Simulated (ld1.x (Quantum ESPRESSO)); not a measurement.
**At: generating and testing a TM potential**

Task: generate the file, and judge it by its errors in other configurations, its logarithmic derivatives, its ghosts and its cutoff.

Program: ld1.x (Quantum ESPRESSO) 7.5. Reference atom: PBEsol, scalar-relativistic, spherical and spin-unpolarised. All values are calculated.

### 1 The design

The settings as typed:

```
element                 : astatine (At, Z = 85)
type                    : norm-conserving Troullier–Martins (Kleinman–Bylander form)
frozen core             : [Xe] 4f14
valence charge          : 17
reference configuration : 5d10 6s2 6p5
partial waves           : 6s (bound): rc 1.45 bohr; 5d (bound): rc 1.90 bohr; 6p (bound): rc 1.54 bohr
local potential         : the p channel
core correction         : a·sin(br)/r model core, default radius (core density twice the valence density)
```

The nodes and maxima of the atom's own shells, from an earlier all-electron run, set the scale for the radii.

All-electron outer shells of the reference configuration (PBEsol, scalar-relativistic, ld1.x):

| shell | level (eV) | outermost node (bohr) | outermost maximum (bohr) |
| --- | --- | --- | --- |
| 5s | -186.52 | 0.43 | 0.74 |
| 5p | -116.78 | 0.46 | 0.81 |
| 5d | -39.60 | 0.49 | 0.97 |
| 6s | -19.43 | 0.93 | 1.70 |
| 6p | -6.69 | 1.07 | 2.16 |

### 2 Generation

Input file At.in:

```
 &input
   title='At', zed=85., rel=1, dft='PBESOL', iswitch=3,
   config='[Xe] 4f14 5d10 6s2 6p5',
   nld=3, rlderiv=2.05, eminld=-5.0, emaxld=5.0, deld=0.02
 /
 &inputp
   pseudotype=2, tm=.true., lloc=1,
   nlcc=.true.,
   file_pseudopw='At.UPF', file_wfcaegen='ae.wfc', file_wfcncgen='nc.wfc', file_beta='beta', file_chi='chi'
 /
3
6S  1  0   2.00   0.00  1.45  1.45  0.0
5D  3  2  10.00   0.00  1.90  1.90  0.0
6P  2  1   5.00   0.00  1.54  1.54  0.0
 &test
   configts(1)='5d10 6s2 6p5'
 /
```

Command:

```bash
$ ld1.x < At.in > At.out
```

What the program wrote to At.out (without the banner and most projector matrices):

```text
     Program LD1 v.7.5
     --------------------------- All-electron run ----------------------------

     At
     scalar relativistic calculation

     atomic number is 85.00
     dft =PBESOL   lsd =0 sic =0 latt =0  beta=0.20 tr2=1.0E-14
     Exchange-correlation= PBESOL
                           (   1   4  10   8   0   0   0)
     mesh =1285 r(mesh) = 100.21809 a.u. xmin = -7.00 dx = 0.01250
     1 Ry =  13.60569312 eV, c = 137.03599908

     n l     nl                  e(Ry)          e(Ha)          e(eV)
     1 0     1S 1( 2.00)     -7049.4427     -3524.7214    -95912.5543
     2 0     2S 1( 2.00)     -1278.0013      -639.0006    -17388.0934
     2 1     2P 1( 6.00)     -1086.6830      -543.3415    -14785.0760
     3 0     3S 1( 2.00)      -311.8023      -155.9012     -4242.2871
     3 1     3P 1( 6.00)      -257.5486      -128.7743     -3504.1267
     4 0     4S 1( 2.00)       -73.4093       -36.7046      -998.7842
     4 1     4P 1( 6.00)       -55.6473       -27.8237      -757.1203
     3 2     3D 1(10.00)      -204.8245      -102.4123     -2786.7799
     5 0     5S 1( 2.00)       -13.7091        -6.8546      -186.5224
     5 1     5P 1( 6.00)        -8.5830        -4.2915      -116.7780
     4 2     4D 1(10.00)       -35.9031       -17.9515      -488.4862
     4 3     4F 1(14.00)       -14.2974        -7.1487      -194.5256
     5 2     5D 1(10.00)        -2.9104        -1.4552       -39.5984
     6 0     6S 1( 2.00)        -1.4284        -0.7142       -19.4349
     6 1     6P 1( 5.00)        -0.4919        -0.2459        -6.6926

     final scf error:  9.3E-16 reached in  26 iterations

     Etot =  -45723.986014 Ry,  -22861.993007 Ha, -622106.522073 eV

     Ekin =   52269.747778 Ry,   26134.873889 Ha,  711166.147889 eV
     Encl = -114619.253969 Ry,  -57309.626984 Ha,-1559474.395487 eV
     Eh   =   17435.968351 Ry,    8717.984175 Ha,  237228.434682 eV
     Exc  =    -810.448175 Ry,    -405.224087 Ha,  -11026.709157 eV

     normalization and overlap integrals

     s(1S/1S) =  1.000000  <r> =   0.0153  <r2> =    0.0003  r(max) =   0.0093
     s(2S/2S) =  1.000000  <r> =   0.0643  <r2> =    0.0049  r(max) =   0.0541
     s(2P/2P) =  1.000000  <r> =   0.0588  <r2> =    0.0042  r(max) =   0.0454
     s(3S/3S) =  1.000000  <r> =   0.1659  <r2> =    0.0315  r(max) =   0.1526
     s(3P/3P) =  1.000000  <r> =   0.1685  <r2> =    0.0330  r(max) =   0.1545
     s(4S/4S) =  1.000000  <r> =   0.3633  <r2> =    0.1489  r(max) =   0.3438
     s(4P/4P) =  1.000000  <r> =   0.3886  <r2> =    0.1714  r(max) =   0.3614
     s(3D/3D) =  1.000000  <r> =   0.1528  <r2> =    0.0273  r(max) =   0.1249
     s(5S/5S) =  1.000000  <r> =   0.7883  <r2> =    0.6953  r(max) =   0.7370
     s(5P/5P) =  1.000000  <r> =   0.8950  <r2> =    0.9012  r(max) =   0.8145
     s(4D/4D) =  1.000000  <r> =   0.4065  <r2> =    0.1905  r(max) =   0.3706
     s(4F/4F) =  1.000000  <r> =   0.4178  <r2> =    0.2072  r(max) =   0.3270
     s(5D/5D) =  1.000000  <r> =   1.1231  <r2> =    1.4490  r(max) =   0.9703
     s(6S/6S) =  1.000000  <r> =   1.9516  <r2> =    4.2950  r(max) =   1.7029
     s(6P/6P) =  1.000000  <r> =   2.6279  <r2> =    7.9396  r(max) =   2.1594

     ------------------------ End of All-electron run ------------------------

     --------------------- Generating NC pseudopotential ---------------------

      Generating local pot.: lloc=1, matching radius rcloc =   1.5400

      Computing core charge for nlcc:

       r > 0.78 : true rho core
       r < 0.78 : rho core = a sin(br)/r    a=  38.84  b=   3.12

      Integrated core pseudo-charge :  15.75

      Wfc   6S  rcut= 1.466  Using Troullier-Martins method

      Wfc   5D  rcut= 1.882  Using Troullier-Martins method

     ------------------- End of pseudopotential generation -------------------

     [... the all-electron block is printed once more ...]


     Computing logarithmic derivative in   2.04136
     Computing logarithmic derivative in   2.04136
     Computing the partial wave expansion
     R is outside the sphere for l=    0 j= 0.00
       no projector for channel:   1
     R is outside the sphere for l=    2 j= 0.00

     ---------------------- Testing the pseudopotential ----------------------

     At
     scalar relativistic calculation

     atomic number is 85.00   valence charge is 17.00
     dft =PBESOL   lsd =0 sic =0 latt =0  beta=0.20 tr2=1.0E-14
     mesh =1285 r(mesh) = 100.21809 xmin = -7.00 dx = 0.01250

     n l     nl             e AE (Ry)        e PS (Ry)    De AE-PS (Ry)
     3 2     5D   1(10.00)       -2.91043       -2.91043        0.00000
     1 0     6S   1( 2.00)       -1.42844       -1.42844       -0.00000
     2 1     6P   1( 5.00)       -0.49190       -0.49188       -0.00002

     eps = 3.7E-15  iter = 18

     Etot =  -45723.986014 Ry,  -22861.993007 Ha, -622106.522073 eV
     Etotps =  -229.902772 Ry,    -114.951386 Ha,   -3127.986566 eV

     Ekin =      98.198724 Ry,      49.099362 Ha,    1336.061706 eV
     Encl =    -283.342095 Ry,    -141.671047 Ha,   -3855.065591 eV
     Ehrt =     162.319986 Ry,      81.159993 Ha,    2208.475922 eV
     Ecxc =     -63.613532 Ry,     -31.806766 Ha,    -865.506200 eV
     (Ecc =     -36.850109 Ry,     -18.425055 Ha,    -501.371279 eV)
     Epseu=    -143.465855 Ry,     -71.732928 Ha,   -1951.952402 eV

     ---------------------- End of pseudopotential test ----------------------
```

Wall time 1.4 s (1 thread of Neoverse-V2, shared host). This counts the later configuration tests of the new file too.

All-electron and pseudo partial waves u(r) = r·R(r), from the program's wave files:

```tsv
r (bohr)	5d AE	5d PS
0.095	0.3893	0.0046
0.190	-0.1142	0.0351
0.285	-0.5474	0.1103
0.380	-0.4477	0.2364
0.475	-0.0672	0.4047
0.570	0.3502	0.5942
0.665	0.6881	0.7774
0.760	0.9144	0.9282
0.855	1.0371	1.0287
0.950	1.0784	1.0727
1.045	1.0624	1.0650
1.140	1.0093	1.0171
1.235	0.9346	0.9432
1.330	0.8497	0.8562
1.425	0.7620	0.7656
1.520	0.6763	0.6778
1.615	0.5955	0.5959
1.710	0.5211	0.5211
1.805	0.4537	0.4537
1.900	0.3935	0.3935
1.995	0.3401	0.3401
2.090	0.2933	0.2933
2.185	0.2523	0.2523
2.280	0.2167	0.2167
2.375	0.1858	0.1858
2.470	0.1591	0.1591
```

[end of part 1 of 2]
